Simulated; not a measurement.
# LuNi2Si2 (I4/mmm): melt, quench and glass

Aim: pack the atoms of LuNi2Si2 (I4/mmm) at random at 1.08 times the crystal's volume, melt them at 2040 K, quench, and relax to a glass.

All numbers below are computed with an electronic-structure code (DFT PBE, scalar-relativistic, plane waves, PAW).

### Step 1. The starting structure

The cell holds 15 atoms (Lu3Ni6Si6): a = 6.182 Å, b = 6.182 Å, c = 6.182 Å, α = 90.00°, β = 90.00°, γ = 90.00°.

As a file:

```
CELL_PARAMETERS angstrom
6.18209 0.00000 0.00000
0.00000 6.18209 0.00000
0.00000 0.00000 6.18209
ATOMIC_POSITIONS crystal
Lu 0.75422 0.04698 0.07038
Lu 0.96503 0.65963 0.72625
Lu 0.37794 0.59656 0.24082
Ni 0.68671 0.06966 0.63076
Ni 0.28546 0.43703 0.63799
Ni 0.14156 0.09890 0.23661
Ni 0.74820 0.41836 0.27816
Ni 0.56011 0.65489 0.75125
Ni 0.16786 0.03549 0.77213
Si 0.36927 0.07644 0.54272
Si 0.37109 0.12034 0.01802
Si 0.04096 0.27769 0.47650
Si 0.04298 0.38676 0.06333
Si 0.00241 0.70086 0.33555
Si 0.66678 0.42571 0.98437
```

The host was relaxed before at PBE: a = 3.914 Å, b = 3.914 Å, c = 9.518 Å, α = 90.00°, β = 90.00°, γ = 90.00° (conventional cell), 14.584 Å³/atom.

### Step 2. Relaxing the overlaps of the random packing

File input.yaml:

```yaml
crystal:
  lattice:
    - [6.1820888591, 0.0, 0.0]
    - [0.0, 6.1820888591, 0.0]
    - [0.0, 0.0, 6.1820888591]
  atoms:
    - { symbol: Lu, position: [0.7542211447, 0.0469787759, 0.0703826513] }
    - { symbol: Lu, position: [0.9650269613, 0.6596291722, 0.7262505404] }
    - { symbol: Lu, position: [0.3779396538, 0.5965640175, 0.240824444] }
    - { symbol: Ni, position: [0.6867060133, 0.0696627344, 0.6307560093] }
    - { symbol: Ni, position: [0.2854615775, 0.4370335444, 0.6379859809] }
    - { symbol: Ni, position: [0.1415584407, 0.0988979996, 0.2366061664] }
    - { symbol: Ni, position: [0.7481994768, 0.4183612142, 0.2781625867] }
    - { symbol: Ni, position: [0.5601094416, 0.6548863737, 0.7512470453] }
    - { symbol: Ni, position: [0.1678598192, 0.0354856794, 0.7721275755] }
    - { symbol: Si, position: [0.3692674875, 0.0764388725, 0.5427217134] }
    - { symbol: Si, position: [0.3710868518, 0.1203439298, 0.0180223751] }
    - { symbol: Si, position: [0.0409606871, 0.2776901432, 0.4765036835] }
    - { symbol: Si, position: [0.0429822277, 0.3867647564, 0.0633328835] }
    - { symbol: Si, position: [0.0024074547, 0.7008641049, 0.3355459653] }
    - { symbol: Si, position: [0.6667796026, 0.4257112534, 0.9843716707] }
basis:
  ecutwfc: 420
kpoints:
  mp_grid: { grid: [1, 1, 1] }
hamiltonian:
  xc: pbe
scf:
  occupations: { method: gaussian, width: 0.1 }
  convergence: { dr2_threshold: 0.0001 }
output:
  forces: true
  stress: false
  eigenvalues: true
relax:
  adjacent_minimum: "off"
  f_tol: 0.3
  max_steps: 10
```

Run with:

```
$ dft run input.yaml --threads 8 --pin off --max-ram 14336MiB --backend cpu --events-out ev --progress --plain --runs-dir out
```

Standard output:

```text
Warning: scf.convergence.dr2_threshold = 1e-4 eV is looser than this run's default, which is 1e-7 eV or tighter. The error in the forces grows as the threshold's square root, so leave the key out unless less accurate forces are enough
Warning: RAYON_NUM_THREADS=8 ignored (pool sized by the plan → 8); use --threads N
Engine: dft, aarch64-unknown-linux-gnu
Pseudopotentials: kind: paw
Pseudopotential: Lu, paw, valence charge 25, recommended cutoff 420 eV (normal), Lu.paw
Pseudopotential: Ni, paw, valence charge 18, recommended cutoff 420 eV (normal), Ni.paw
Pseudopotential: Si, paw, valence charge 4, recommended cutoff 420 eV (normal), Si.paw
Functional definition: PBE
  parameter kappa = 0.804
  parameter beta = 0.06672455060314922
  exchange = pbe_x(kappa = kappa, mu = beta*pi^2/3)
  correlation = pbe_c(beta = beta)
Crystal: 15 atoms, lattice volume = 236.268 Å³
Basis set: ecut = 420 eV, 4625 PW (Γ), exchange–correlation on 90×90×90 points (8 copies of the dense FFT grid, shifted against one another)
Bands: 125, of which v1, the nominal top of the filled ones, is band 104 counted from 1 (103 counted from 0)
Symmetry: 1 space group operations
Space group: P1 (ITA 1), of the structure as read, at distance tolerance 6.2e-5 Å
k-points: 1
Non-local potential: Lu, projectors of the file, l = 0: 3, l = 1: 2, l = 2: 2, l = 3: 3
Non-local potential: Ni, projectors of the file, l = 0: 3, l = 1: 2, l = 2: 3, l = 3: 1
Non-local potential: Si, projectors of the file, l = 0: 2, l = 1: 2, l = 2: 2
PAW form: soft (Blöchl's): semilocal exchange-correlation on the pseudo side does not see the compensation charge
PAW one-centre angular grid: Lu, 590 points (default); XC on 64 Gauss nodes
PAW one-centre angular grid: Ni, 590 points (default); XC on 64 Gauss nodes
PAW one-centre angular grid: Si, 110 points (default); XC on 64 Gauss nodes
Initial density: superposition of atomic densities (neutral atoms: chi_scale 0, normalization atom), corrected by the library's trained network
Initial wavefunctions: pseudopotential atomic-orbital guess
Functional: x = pbe(κ = 0.804, μ = 0.2195149727645171), c = pbe(β = 0.06672455060314922)
SCF iter   1: F=—  HF=-83046.307234 eV  |F-HF|=—  |Δ(HF+E_count)|=         —  Δρ=2.77e-2  dr2=1.79e0  ethr=1.77e-3  ⟨swp⟩=7.0  Hψ=574  notcnv=0  defer=1
preconditioner: auto → Resta (q_TF=auto, 2.669 Å⁻¹)  ε∞=11.1  [insulator: Δε(μ)=0.242 eV  Ē_g=9.390 eV  σ=0.100 eV  W_gap=0.50  n_scr=80 (ndim 8)  ℏωp=29.9 eV  f_vac=0.000  D(μ)=11.38/eV (n_scr^D=92)  ε∞_Penn≈11.1]
SCF iter   2: F=—  HF=-83046.120976 eV  |F-HF|=—  |Δ(HF+E_count)|=   1.86e-1  Δρ=1.20e-2  dr2=4.44e-1  ethr=8.64e-4  ⟨swp⟩=2.0  Hψ=257  notcnv=0  defer=9
SCF iter   3: F=—  HF=-83046.057043 eV  |F-HF|=—  |Δ(HF+E_count)|=   6.39e-2  Δρ=3.94e-3  dr2=4.89e-2  ethr=2.15e-4  ⟨swp⟩=2.0  Hψ=186  notcnv=0  defer=9
SCF iter   4: F=—  HF=-83046.056211 eV  |F-HF|=—  |Δ(HF+E_count)|=   8.33e-4  Δρ=1.99e-3  dr2=8.28e-3  ethr=2.36e-5  ⟨swp⟩=3.0  Hψ=200  notcnv=0  defer=9
SCF iter   5: F=—  HF=-83046.050763 eV  |F-HF|=—  |Δ(HF+E_count)|=   5.45e-3  Δρ=7.82e-4  dr2=1.55e-3  ethr=4.00e-6  ⟨swp⟩=3.0  Hψ=253  notcnv=0  defer=12
SCF iter   6: F=—  HF=-83046.050348 eV  |F-HF|=—  |Δ(HF+E_count)|=   4.15e-4  Δρ=3.49e-4  dr2=2.95e-4  ethr=7.47e-7  ⟨swp⟩=2.0  Hψ=193  notcnv=0  defer=12
SCF iter   7: F=-83046.050331 eV  HF=-83046.050344 eV  |F-HF|=1.35e-5  |Δ(HF+E_count)|=   3.73e-6  Δρ=1.38e-4  dr2=3.95e-5  ethr=4.83e-8  ⟨swp⟩=12.0  Hψ=930  notcnv=0
SCF 1 converged in 7 iterations: F = -83046.050331 eV  dr2 = 3.95e-5
relax step   1: F+E_penalty+E_count = -83046.05033078 eV  Δ(F+E_penalty+E_count) = +0.000e0 eV  max|allowed force component| = 7.019e0 eV/Å  Δτ_max = 0.0000 Å  (7 SCF iters, accepted)
[... 12 lines left out ...]
relax step   2: F+E_penalty+E_count = -83050.20199165 eV  Δ(F+E_penalty+E_count) = -4.152e0 eV  max|allowed force component| = 3.233e0 eV/Å  Δτ_max = 0.1949 Å  (7 SCF iters, accepted)
[... 21 lines left out ...]
relax step   4: F+E_penalty+E_count = -83054.08576035 eV  Δ(F+E_penalty+E_count) = -1.146e0 eV  max|allowed force component| = 1.052e0 eV/Å  Δτ_max = 0.2000 Å  (7 SCF iters, accepted)
[... 1 line left out ...]
relax step   6: F+E_penalty+E_count = -83055.54150296 eV  Δ(F+E_penalty+E_count) = -5.824e-1 eV  max|allowed force component| = 5.160e-1 eV/Å  Δτ_max = 0.1949 Å  (8 SCF iters, accepted)
[... 1 line left out ...]
relax step   8: F+E_penalty+E_count = -83056.39344204 eV  Δ(F+E_penalty+E_count) = -5.376e-1 eV  max|allowed force component| = 8.882e-1 eV/Å  Δτ_max = 0.1933 Å  (7 SCF iters, accepted)
[... 18 lines left out ...]
relax step  10: F+E_penalty+E_count = -83057.25494436 eV  Δ(F+E_penalty+E_count) = -4.102e-1 eV  max|allowed force component| = 5.890e-1 eV/Å  Δτ_max = 0.1948 Å  (7 SCF iters, accepted)
Step failed. What follows is not a result of the run: it is the report of the last solve that finished, which converged after 7 SCF iterations.
Free energy (F): -83057.254944 eV
Harris-Foulkes:  -83057.254951 eV  (|F-HF|=6.81e-6)
Internal energy: -83057.195573 eV  (E = F + TS)
E sigma→0 (E₀):  -83057.225259 eV
Entropy (-TS):   -0.059371 eV (-3.958 meV/atom)
Fermi energy:    13.598302 eV
--- Per-component energies (eV) ---
  E_band       = -2006.242096
  E_kinetic    = 3218.105827
  E_local      = -48702.277618  (includes V_loc(G=0)·N_el)
  E_nonlocal   = 5697.911612
  E_hartree    = 20815.845307
  E_xc         = -1505.343083
  E_vxc        = -1725.874930  (∫ρ·V_xc dr)
  E_paw        = -34985.480899  (= ΣΔE_a)
  E_vpaw       = -2125.981191  (= ΣTr[D̂ρ^β])
  E_aug_tail   = 0.003091  (compensation charges beyond the density's cutoff)
  E_ewald      = -27595.959810
  E_smearing   = -0.059371  (= −TS)
  E_closure    = 0.000000  (closes the sum)
  Σ components = -83057.254944   (vs F -83057.254944, Δ=0.00e0)
--- Forces (eV/Å), atoms counted from 1 ---
  atom   1  Lu    -0.13081834     0.09052028    -0.04843460
  atom   2  Lu     0.24902298     0.06440030     0.16796160
  atom   3  Lu     0.24501728    -0.19122572    -0.10924217
  atom   4  Ni    -0.02914792    -0.20434464    -0.11770584
  atom   5  Ni    -0.05068035    -0.14417783    -0.03215846
  atom   6  Ni     0.00932887     0.09558775    -0.02624481
  atom   7  Ni     0.33801226     0.20436559     0.58903915
  atom   8  Ni    -0.03395987     0.19192776    -0.01195241
  atom   9  Ni    -0.31015182     0.23324809     0.25918666
  atom  10  Si     0.04150904    -0.36051494    -0.40761964
  atom  11  Si    -0.11117411     0.14601864    -0.19176659
  atom  12  Si    -0.21232837    -0.27846986     0.08577559
  atom  13  Si    -0.13220628     0.14915306     0.14689210
  atom  14  Si    -0.01620306     0.01588251     0.17973872
  atom  15  Si     0.14417462    -0.01216444    -0.48343914
  max |Σ_I F_I| component: 3.95e-4 eV/Å
--- Band table (eV) ---
[... 1 line left out ...]
End of that report.
Error: geometry relaxation did not converge after 10 steps: max|allowed force component| = 5.89e-1 eV/Å (threshold 3.0e-1). Raise `relax.max_steps` over both its present limit and 10, loosen `relax.f_tol`, or start from a geometry closer to equilibrium. Where this run's directory can be resumed (`checkpoint.write`), a resume goes on for up to `relax.max_steps` more
```

It took 10 s on 8 threads of Arm Neoverse V1, shared host; peak memory 0.47 GiB.

The steps of the relaxation:

```csv
step,energy from step 1 (eV/cell),largest force component (eV/Å)
1,0.0000,7.0195
2,-4.1517,3.2333
3,-6.8895,1.4353
4,-8.0354,1.0521
5,-8.9088,0.7109
6,-9.4912,0.5160
7,-9.8055,0.6018
8,-10.3431,0.8882
9,-10.7945,0.8878
10,-11.2046,0.5890
```

Step 1 is the start. The run ended unconverged after 10 steps.

The atom that moved most is Ni9, by 1.13 Å.

### Step 3. The hot run at 2040 K

File input.yaml:

```yaml
crystal:
  lattice:
    - [6.1820888591, 0.0, 0.0]
    - [0.0, 6.1820888591, 0.0]
    - [0.0, 0.0, 6.1820888591]
  atoms:
    - { symbol: Lu, position: [0.6922336604, 0.0448764174, 0.1633132462] }
    - { symbol: Lu, position: [1.0789642711, 0.696786167, 0.7528615499] }
    - { symbol: Lu, position: [0.4066609292, 0.5876245203, 0.2458102811] }
    - { symbol: Ni, position: [0.6790054455, 0.1351824633, 0.6799470366] }
    - { symbol: Ni, position: [0.3375833068, 0.3454007292, 0.5833489428] }
    - { symbol: Ni, position: [0.1820056336, 0.0002073733, 0.2116473946] }
    - { symbol: Ni, position: [0.7683496806, 0.4509574455, 0.4211191491] }
    - { symbol: Ni, position: [0.5618993967, 0.6991235646, 0.6533699356] }
    - { symbol: Ni, position: [0.0294175649, 0.1384004694, 0.8345324886] }
    - { symbol: Si, position: [0.3821546493, -0.009102425, 0.5388626848] }
    - { symbol: Si, position: [0.3709314202, 0.2027120652, -0.0817170396] }
    - { symbol: Si, position: [0.0110375314, 0.1931932761, 0.4853726739] }
    - { symbol: Si, position: [0.032015554, 0.3568656243, 0.1257348475] }
    - { symbol: Si, position: [-0.0511919203, 0.7134936266, 0.2626329121] }
    - { symbol: Si, position: [0.6994999746, 0.4495910789, 0.8880053531] }
basis:
  ecutwfc: 420
kpoints:
  mp_grid: { grid: [1, 1, 1] }
hamiltonian:
  xc: pbe
scf:
  occupations: { method: gaussian, width: 0.1 }
  convergence: { dr2_threshold: 1.0e-06 }
output:
  forces: true
  stress: true
  eigenvalues: true
md:
  timestep: 3.0
  n_steps: 240
  ensemble: nvt_langevin
  friction: 0.04
  temperature: 2040
  initial_velocities: maxwell_boltzmann
  seed: 820712
```

Run with:

```
$ dft run input.yaml --threads 8 --pin off --max-ram 14336MiB --backend cpu --events-out ev --progress --plain --runs-dir out
```

Standard output, cut to the lines that bear on the results:

```text
Warning: md: disabling space-group detection — thermal motion breaks the input geometry's symmetry, so no spatial operation reduces the k-mesh or symmetrises the density; time reversal is kept, so that k and −k are solved as one point where they differ and the mesh holds both, and exact [...]
Warning: scf.convergence.dr2_threshold = 1e-6 eV is looser than this run's default, which is 1e-7 eV or tighter. The error in the forces grows as the threshold's square root, so leave the key out unless less accurate forces are enough
Warning: output.stress: scf.convergence.dr2_threshold = 1e-6 eV is looser than the 1.5e-9 eV advised for a printed stress (1e-10 eV for each atom of the cell: 15). What an SCF threshold leaves in a stress goes as its square root, and in the free energy as the threshold itself, and one [...]
Warning: RAYON_NUM_THREADS=8 ignored (pool sized by the plan → 8); use --threads N
[...]
md step     0: t =     0.00 fs  T =  1904.0 K  F+E_penalty+E_count = -83057.25494991 eV  E_kin = 3.691666 eV  P_inst = 2.7175 GPa  (10 SCF iters)
[...]
md step     9: t =    27.00 fs  T =  1643.5 K  F+E_penalty+E_count = -83055.20600478 eV  E_kin = 3.186529 eV  P_inst = 5.5148 GPa  (6 SCF iters)
[...]
md step    18: t =    54.00 fs  T =  1890.6 K  F+E_penalty+E_count = -83054.98988757 eV  E_kin = 3.665628 eV  P_inst = 6.2528 GPa  (7 SCF iters)
[...]
md step    27: t =    81.00 fs  T =  2074.4 K  F+E_penalty+E_count = -83054.70626971 eV  E_kin = 4.022044 eV  P_inst = 7.2731 GPa  (6 SCF iters)
[...]
md step    35: t =   105.00 fs  T =  1936.8 K  F+E_penalty+E_count = -83054.81880234 eV  E_kin = 3.755259 eV  P_inst = 6.7597 GPa  (6 SCF iters)
md step    36: t =   108.00 fs  T =  1922.7 K  F+E_penalty+E_count = -83054.86075208 eV  E_kin = 3.727997 eV  P_inst = 6.6347 GPa  (7 SCF iters)
```

### Step 4. More of the same log: melt, thermostat set to 2040 K

Output, continued, cut to the lines that bear on the results:

```text
md step    37: t =   111.00 fs  T =  1908.8 K  F+E_penalty+E_count = -83055.00302056 eV  E_kin = 3.700901 eV  P_inst = 6.3641 GPa  (6 SCF iters)
[...]
md step    67: t =   201.00 fs  T =  2592.5 K  F+E_penalty+E_count = -83055.48540673 eV  E_kin = 5.026525 eV  P_inst = 6.6409 GPa  (7 SCF iters)
[...]
md step    97: t =   291.00 fs  T =  1763.8 K  F+E_penalty+E_count = -83055.84562613 eV  E_kin = 3.419920 eV  P_inst = 8.9283 GPa  (6 SCF iters)
[...]
md step   127: t =   381.00 fs  T =  1736.6 K  F+E_penalty+E_count = -83055.03879329 eV  E_kin = 3.367172 eV  P_inst = 8.1382 GPa  (7 SCF iters)
[...]
md step   156: t =   468.00 fs  T =  1729.8 K  F+E_penalty+E_count = -83056.35677349 eV  E_kin = 3.353991 eV  P_inst = 4.5759 GPa  (7 SCF iters)
md step   157: t =   471.00 fs  T =  2084.7 K  F+E_penalty+E_count = -83056.41457117 eV  E_kin = 4.041928 eV  P_inst = 4.8245 GPa  (7 SCF iters)
```

### Step 5. More of the same log: melt, thermostat set to 2040 K

Output, continued, cut to the lines that bear on the results:

```text
md step   158: t =   474.00 fs  T =  2141.8 K  F+E_penalty+E_count = -83056.40764503 eV  E_kin = 4.152785 eV  P_inst = 4.9521 GPa  (6 SCF iters)
[...]
md step   178: t =   534.00 fs  T =  1852.3 K  F+E_penalty+E_count = -83055.24494384 eV  E_kin = 3.591443 eV  P_inst = 6.6177 GPa  (6 SCF iters)
[...]
md step   198: t =   594.00 fs  T =  2644.0 K  F+E_penalty+E_count = -83055.45616150 eV  E_kin = 5.126477 eV  P_inst = 5.6116 GPa  (6 SCF iters)
[...]
  atom   7  Ni     0.38828133     0.64894295     1.30820261
  atom   8  Ni     1.90968216    -1.28322545     0.33572347
[...]
--- Stress (GPa, compression-positive) ---
        1.786929       3.156721       2.555791
        3.156722       2.928006      -3.041822
        2.555791      -3.041826       5.315022
  P = ⅓ Tr σ = 3.3433 GPa (33.433 kbar)
--- Band table (eV) ---
[...]
--- MD trajectory: 240 steps, t = 0.0 → 720.0 fs ---
  final state: T = 2240.8 K   F+E_penalty+E_count = -83055.26801366 eV   E_kin = 4.344656 eV
```

It took 3.7 min on 8 threads of Arm Neoverse V1, shared host; peak memory 0.53 GiB.

### Step 6. Frames and traces

One step in 18; energies are changes from step 0; msd is the mean square displacement from the start, the centre of mass held:

```csv
time (fs),T (K),potential energy change (meV/atom),pressure (GPa),msd Si (Å²),msd Ni (Å²),msd Lu (Å²)
0.0,1904,0.0,2.7,0.000,0.000,0.000
54.0,1891,151.0,6.3,0.080,0.057,0.017
108.0,1923,159.6,6.6,0.252,0.210,0.070
162.0,2127,165.5,7.4,0.397,0.282,0.132
216.0,1801,134.5,6.6,0.391,0.220,0.149
270.0,1628,104.8,8.4,0.417,0.217,0.137
324.0,1350,40.1,5.0,0.387,0.168,0.185
378.0,2082,122.6,7.7,0.492,0.207,0.260
432.0,2853,69.9,5.4,0.537,0.314,0.331
486.0,1730,78.9,5.7,0.683,0.348,0.305
540.0,2080,117.4,6.3,0.566,0.393,0.413
594.0,2644,119.9,5.6,0.697,0.528,0.367
648.0,2985,127.3,5.3,0.932,0.790,0.514
702.0,1897,144.6,5.4,1.168,1.055,0.644
720.0,2241,132.5,5.3,1.108,0.942,0.624
```

time (fs), T (K) and a bar:
```
      0.0       1904 ##############
     30.0       1379 #####
     63.0       2061 #################
     93.0       1884 ##############
    126.0       2020 ################
    156.0       2251 ####################
    189.0       1672 ##########
    219.0       1531 ########
    249.0       1779 ############
    282.0       1413 ######
    312.0       1069 
    345.0       1879 ##############
    375.0       1943 ###############
    408.0       1616 #########
    438.0       2800 ##############################
    471.0       2085 ##################
    501.0       2285 #####################
    531.0       2241 ####################
    564.0       2051 #################
    594.0       2644 ###########################
    627.0       1916 ###############
    657.0       2348 ######################
    690.0       1867 ##############
    720.0       2241 ####################
```

Bonds that form or break, judged by distance (formed within 1.15 times the sum of covalent radii and held on average over 12 fs, broken when stretched by half; pairs already stretched at the start don't count as bonds):

```csv
time (fs),bond,event
183.0,Si12–Si14,forms
198.0,Si10–Si11,forms
519.0,Si10–Si14,forms
558.0,Si13–Si14,breaks
708.0,Si10–Si12,breaks
```

Pair distribution over the second half of the run:

```csv
r (Å),g Ni–Ni,g Ni–Si,g Si–Si
0.68,0.00,0.00,0.00
0.84,0.00,0.00,0.00
1.00,0.00,0.00,0.00
1.16,0.00,0.00,0.00
1.32,0.00,0.00,0.00
1.48,0.00,0.00,0.00
1.64,0.00,0.00,0.00
1.80,0.00,0.03,0.00
1.96,0.00,0.47,0.02
2.12,0.48,3.05,0.41
2.28,1.84,4.24,1.72
2.44,2.13,2.66,2.11
2.60,2.61,1.61,2.13
2.76,1.68,0.81,1.97
2.92,1.13,0.34,1.06
```

First peaks of g(r) that rise above 1 (not always the tallest), and, where a minimum follows, the mean number of second-named atoms round a first-named one up to the next minimum:

```csv
pair,peak (Å),height,minimum (Å),neighbours
Ni–Ni,2.60,2.6,-,-
Ni–Si,2.28,4.2,-,-
Si–Si,2.68,2.1,-,-
```

[end of part 1 of 4]
